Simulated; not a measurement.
**CdMeH (CH4Cd): geometry optimisation**

The task: find the minimum of CdMeH (CH4Cd) nearest to the start.

The runs use an electronic-structure code; RKS PBE0-D4/def2-TZVP.

## (1) Starting geometry

6 atoms, charge 0, spin multiplicity 1.

Atoms are counted from 1 here; the program's logs count them from 0.

Bond lengths: Cd1–C2 2.124 Å, Cd1–H6 1.685 Å, C2–H3 1.109 Å, C2–H4 1.109 Å, C2–H5 1.109 Å. Angles: C2–Cd1–H6 180.0°, Cd1–C2–H3 110.7°, Cd1–C2–H4 110.7°, Cd1–C2–H5 110.7°, H3–C2–H4 108.2°, H3–C2–H5 108.2°, H4–C2–H5 108.2°.

Geometry (Å):

```mol
CH4Cd
  3D, bonds by distance, orders not assigned

  6  5  0  0  0  0  0  0  0  0999 V2000
   -0.0072    0.0021   -1.3311 Cd  0  0
    0.0043   -0.0013    0.7924 C   0  0
   -0.4525    0.9281    1.1888 H   0  0
    1.0412   -0.0694    1.1792 H   0  0
   -0.5695   -0.8643    1.1868 H   0  0
   -0.0164    0.0049   -3.0161 H   0  0
  1  2  8  0
  1  6  8  0
  2  3  8  0
  2  4  8  0
  2  5  8  0
M  END
```

## (2) Relaxation

File input.yaml:

```yaml
crystal:
  periodic: [false, false, false]
  atoms:
    - { symbol: Cd, position_ang: [-0.007214, 0.002146, -1.331051] }
    - { symbol: C, position_ang: [0.004289, -0.001306, 0.792426] }
    - { symbol: H, position_ang: [-0.452488, 0.928061, 1.188806] }
    - { symbol: H, position_ang: [1.041244, -0.069434, 1.179171] }
    - { symbol: H, position_ang: [-0.569479, -0.864317, 1.186758] }
    - { symbol: H, position_ang: [-0.016351, 0.00485, -3.01612] }
basis:
  gaussian: { orbitals: def2-TZVP }
hamiltonian:
  xc: pbe0
  dispersion: d4
output:
  forces: true
relax:
  f_tol: 0.003
  max_steps: 120
```

The run is started by

```console
dft run input.yaml --threads 1 --pin off --max-ram 2560MiB --backend cpu --events-out ev --progress --plain --runs-dir out
```

Standard output:

```text
Warning: RAYON_NUM_THREADS=1 ignored (pool sized by the plan → 1); use --threads N
The last accepted step is kept in <dir> (removed where the run ends without a failure and the disk answers)
Engine: dft, x86_64-unknown-linux-gnu
Functional definition: PBE0
  parameter a = 0.25
  parameter kappa = 0.804
  parameter beta = 0.06672455060314922
  exchange = (1 - a)*pbe_x(kappa = kappa, mu = beta*pi^2/3) + a*exact_x
  correlation = pbe_c(beta = beta)
776 factors; their error is unknown
mean field evaluation 1: about -5658.6331 eV, gradient 5.4e1 eV
mean field evaluation 2: about -5651.5484 eV, gradient 7.0e1 eV
mean field evaluation 4: about -5665.4280 eV, gradient 2.4e0 eV
mean field evaluation 8: about -5665.4365 eV, gradient 3.0e-2 eV
mean field evaluation 16: about -5665.5091 eV, gradient 8.8e-6 eV
mean field -5665.50913949 eV, -208.2036206561 hartree, gradient 8.8e-6 eV, S^2 0.000000; 0 other end points of the search recorded, 0 dependent functions left out
the calculation of the forces begins
reference -5665.50917023 eV, -208.2036217858 hartree; 15, 15 occupied and 80, 80 virtual orbitals, 776 factors
relax step   1: F+E_penalty+E_count = -5665.57313065 eV  Δ(F+E_penalty+E_count) = +0.000e0 eV  max|allowed force component| = 5.076e-1 eV/Å  Δτ_max = 0.0000 Å  (25 SCF iters, accepted)
these checks for a lower state are left out or cut short: starts, cluster_reference, orbital_swaps, neighbouring_geometries, increment
776 factors; their error is unknown
mean field -5665.52315727 eV, -208.2041358001 hartree, gradient 1.2e-5 eV, S^2 0.000000; 0 other end points of the search recorded, 0 dependent functions left out
the calculation of the forces begins
reference -5665.52318793 eV, -208.2041369269 hartree; 15, 15 occupied and 80, 80 virtual orbitals, 776 factors
relax step   2: F+E_penalty+E_count = -5665.58726272 eV  Δ(F+E_penalty+E_count) = -1.413e-2 eV  max|allowed force component| = 1.823e-1 eV/Å  Δτ_max = 0.0182 Å  (29 SCF iters, accepted)
these checks for a lower state are left out or cut short: starts, cluster_reference, orbital_swaps, neighbouring_geometries, increment
776 factors; their error is unknown
mean field -5665.52427198 eV, -208.2041767649 hartree, gradient 1.1e-5 eV, S^2 0.000000; 0 other end points of the search recorded, 0 dependent functions left out
the calculation of the forces begins
reference -5665.52430261 eV, -208.2041778906 hartree; 15, 15 occupied and 80, 80 virtual orbitals, 776 factors
relax step   3: F+E_penalty+E_count = -5665.58835935 eV  Δ(F+E_penalty+E_count) = -1.097e-3 eV  max|allowed force component| = 2.092e-2 eV/Å  Δτ_max = 0.0040 Å  (29 SCF iters, accepted)
these checks for a lower state are left out or cut short: starts, cluster_reference, orbital_swaps, neighbouring_geometries, increment
776 factors; their error is unknown
mean field evaluation 32: about -5665.4521 eV, gradient 3.9e-1 eV
mean field -5665.52426409 eV, -208.2041764751 hartree, gradient 1.1e-5 eV, S^2 0.000000; 0 other end points of the search recorded, 0 dependent functions left out
the calculation of the forces begins
reference -5665.52429472 eV, -208.2041776006 hartree; 15, 15 occupied and 80, 80 virtual orbitals, 776 factors
relax step   4: F+E_penalty+E_count = -5665.58835858 eV  Δ(F+E_penalty+E_count) = +7.675e-7 eV  max|allowed force component| = 1.082e-2 eV/Å  Δτ_max = 0.0019 Å  (29 SCF iters, rejected (line search))
these checks for a lower state are left out or cut short: starts, cluster_reference, orbital_swaps, neighbouring_geometries, increment
776 factors; their error is unknown
mean field -5665.52428946 eV, -208.2041774072 hartree, gradient 1.1e-5 eV, S^2 0.000000; 0 other end points of the search recorded, 0 dependent functions left out
the calculation of the forces begins
reference -5665.52432009 eV, -208.2041785329 hartree; 15, 15 occupied and 80, 80 virtual orbitals, 776 factors
relax step   5: F+E_penalty+E_count = -5665.58837613 eV  Δ(F+E_penalty+E_count) = -1.678e-5 eV  max|allowed force component| = 8.273e-4 eV/Å  Δτ_max = 0.0009 Å  (29 SCF iters, accepted)
776 factors; their error is unknown
mean field evaluation 64: about -5665.5243 eV, gradient 1.2e-3 eV
mean field -5665.52428946 eV, -208.2041774072 hartree, gradient 1.1e-5 eV, S^2 0.000000; 1 other end points of the search recorded, 0 dependent functions left out
the calculation of the forces begins
reference -5665.52432009 eV, -208.2041785329 hartree; 15, 15 occupied and 80, 80 virtual orbitals, 776 factors
Total energy: -5665.58840676 eV, -208.2065336747 hartree
Atom 0 at    -0.007165     0.002102    -1.320749 Å, force     0.000022     0.000065     0.000827 eV/Å
Atom 1 at     0.004296    -0.001260     0.791758 Å, force    -0.000009    -0.000032    -0.000247 eV/Å
Atom 2 at    -0.445959     0.914754     1.179513 Å, force    -0.000063     0.000118    -0.000092 eV/Å
Atom 3 at     1.026364    -0.068447     1.169950 Å, force     0.000133    -0.000015    -0.000067 eV/Å
Atom 4 at    -0.561275    -0.851940     1.177295 Å, force    -0.000075    -0.000115    -0.000017 eV/Å
Atom 5 at    -0.016259     0.004790    -2.997778 Å, force    -0.000008    -0.000020    -0.000405 eV/Å
Dipole moment:     0.000510    -0.000159     0.094336 e Å
```

Wall time 15 s (1 thread of Intel Xeon Platinum 8259CL at 2.50GHz (Skylake/Cascade Lake), shared host); peak memory 0.17 GiB.

Relaxation path:

```
step  energy from step 1 (eV)  largest force component (eV/Å)
   1                   0.0000                          0.5076
   2                  -0.0141                          0.1823
   3                  -0.0152                          0.0209
   4                  -0.0152                          0.0108
   5                  -0.0152                          0.0008
```

Bonds that changed most:

```
  bond  before (Å)  after (Å)  change (Å)
 C2–H5       1.109      1.092      -0.017
 C2–H4       1.109      1.092      -0.017
 C2–H3       1.109      1.092      -0.017
Cd1–C2       2.124      2.113      -0.011
Cd1–H6       1.685      1.677      -0.008
```

## (3) Summary of results

| quantity | value |
| --- | --- |
| energy gained | 0.0152 eV |
| root mean square move | 0.015 Å |
| dipole moment | 0.45 D |

**Reading.** Bond lengths: Cd1–C2 2.113 Å, Cd1–H6 1.677 Å, C2–H3 1.092 Å, C2–H4 1.092 Å, C2–H5 1.092 Å. Angles: C2–Cd1–H6 180.0°, Cd1–C2–H3 110.6°, Cd1–C2–H4 110.6°, Cd1–C2–H5 110.6°, H3–C2–H4 108.3°, H3–C2–H5 108.3°, H4–C2–H5 108.3°. No frequencies were computed here.
